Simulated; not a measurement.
# GeTe (SMILES [Ge][Te]) at BCCD(T)/STO-3G

What is the vertical ionisation energy of GeTe at BCCD(T)/STO-3G? 

The results are computed with an electronic-structure code.

### 1 The system as given

The species is GeTe (2 atoms), meant as a singlet with charge 0. As SMILES, `[Ge][Te]`. The bond length is the measured one.

Bond lengths: Ge1–Te2 2.340 Å.

### 2 The energy at BCCD(T)/STO-3G

File in.yaml:

```yaml
crystal:
  periodic: [false, false, false]
  atoms:
    - symbol: Ge
      position_ang: [0.000000, 0.000000, 0.000000]
    - symbol: Te
      position_ang: [0.000000, 0.000000, 2.340165]
basis:
  gaussian: {orbitals: STO-3G}
correlation: {method: bccd_t, frozen_orbitals: {Ge: 9, Te: 18}}
accuracy: high
scf: {omitted_lower_state_checks: [cluster_reference, increment]}
```

On the command line:

```
$ dft run in.yaml --threads 1 --pin off --max-ram 2610MiB --events-out events.jsonl --progress --plain --runs-dir runs
```

Output, cut to the lines that bear on the results:

```text
Warning: RAYON_NUM_THREADS=1 ignored (pool sized by the plan → 1); use --threads N
Functional definition: HF
  name "HF"
[...]
564 factors; integrals over basis functions are off by at most 4.8e-9 eV
[...]
mean field -233987.65539560 eV, -8598.8877332591 hartree, gradient 2.2e-8 eV, S^2 0.000000; 0 other end points of the search recorded, 0 dependent functions left out
27 core orbitals not correlated: weight in the atoms' cores, before any rotation towards them, 1.000 or more for the frozen orbitals, at most 0.000 for the correlated occupied ones
reference -233987.65539560 eV, -8598.8877332591 hartree; 15, 15 occupied and 3, 3 virtual orbitals, 564 factors
second order -1.86293712 eV of doubles, -0.00000000 eV of singles
cycle   1  -1.68161678 eV  change    1.8e-1 eV  update   1.5e-1
[...]
cycle  20  -1.96775381 eV  change   6.9e-10 eV  update   1.2e-9
perturbative correction -0.24889265 eV, -0.0091466362 hartree
Total energy: -233989.87204206 eV, -8598.9691935141 hartree
Checks for a lower state left out: cluster_reference, increment
```

Run time: 1.1 s. Hardware: 1 thread of Arm Neoverse V1, shared host; peak memory 0.099 GiB.

### 3 The doublet cation, same level

File molecule.yaml:

```yaml
crystal:
  periodic: [false, false, false]
  atoms:
    - {symbol: Ge, position_ang: [0.000000, 0.000000, 0.000000]}
    - {symbol: Te, position_ang: [0.000000, 0.000000, 2.340165]}
basis:
  gaussian: {orbitals: STO-3G}
correlation: {method: bccd_t, frozen_orbitals: {Ge: 9, Te: 18}}
scf: {omitted_lower_state_checks: [cluster_reference, increment]}
accuracy: high
magnetization: {spin_polarized: true, initial_magnetization: 1}
total_charge: 1
```

On the command line:

```
$ dft run molecule.yaml --threads 1 --pin off --max-ram 2610MiB --events-out events.jsonl --progress --plain --runs-dir runs
```

Output, cut to the lines that bear on the results:

```text
Warning: RAYON_NUM_THREADS=1 ignored (pool sized by the plan → 1); use --threads N
Functional definition: HF
  name "HF"
[...]
564 factors; integrals over basis functions are off by at most 4.8e-9 eV
[...]
mean field -233981.91570288 eV, -8598.6768034419 hartree, gradient 1.7e-8 eV, S^2 0.918111; 20 other end points of the search recorded, 0 dependent functions left out
27 core orbitals not correlated: weight in the atoms' cores, before any rotation towards them, 1.000 or more for the frozen orbitals, at most 0.000 for the correlated occupied ones
reference -233981.91570288 eV, -8598.6768034419 hartree; 15, 14 occupied and 3, 4 virtual orbitals, 564 factors
second order -1.11962432 eV of doubles, -0.00000000 eV of singles
cycle   1  -1.32095554 eV  change   -2.0e-1 eV  update   9.5e-2
[...]
cycle  46  -1.56074156 eV  change  -1.1e-10 eV  update   2.1e-9
perturbative correction -0.10766092 eV, -0.0039564659 hartree
Total energy: -233983.58410536 eV, -8598.7381161024 hartree
Checks for a lower state left out: cluster_reference, increment
```

Wall time 20 s (1 thread of Arm Neoverse V1, shared host); peak memory 0.15 GiB.

### 4 Outcome

Level: BCCD(T)/STO-3G, 27 core orbitals frozen.

```
                                                    quantity           value
                                  singlet GeTe: total energy  -8598.96919 Eh
  singlet GeTe: correlation energy (27 core orbitals frozen)       -81.5 mEh
                                singlet GeTe: (T) correction       -9.15 mEh
                                doublet cation: total energy  -8598.73812 Eh
doublet cation: correlation energy (27 core orbitals frozen)       -61.3 mEh
                              doublet cation: (T) correction       -3.96 mEh
           doublet cation: ⟨S²⟩ of the reference determinant           0.918
          vertical ionisation energy (to the doublet cation)        6.288 eV
```

What this shows: Removing an electron at fixed nuclei costs 6.29 eV (607 kJ/mol). In a minimal basis such a difference can be off by several eV, whatever the method. The triples (singlet GeTe) make up 11.2 % of the correlation energy. Relativity is left out (singlet GeTe) although the molecule holds a heavy atom. ⟨S²⟩ (doublet cation) is 0.92 where a pure doublet has 0.75: the reference is spin-contaminated. The triples (doublet cation) make up 6.5 % of the correlation energy.
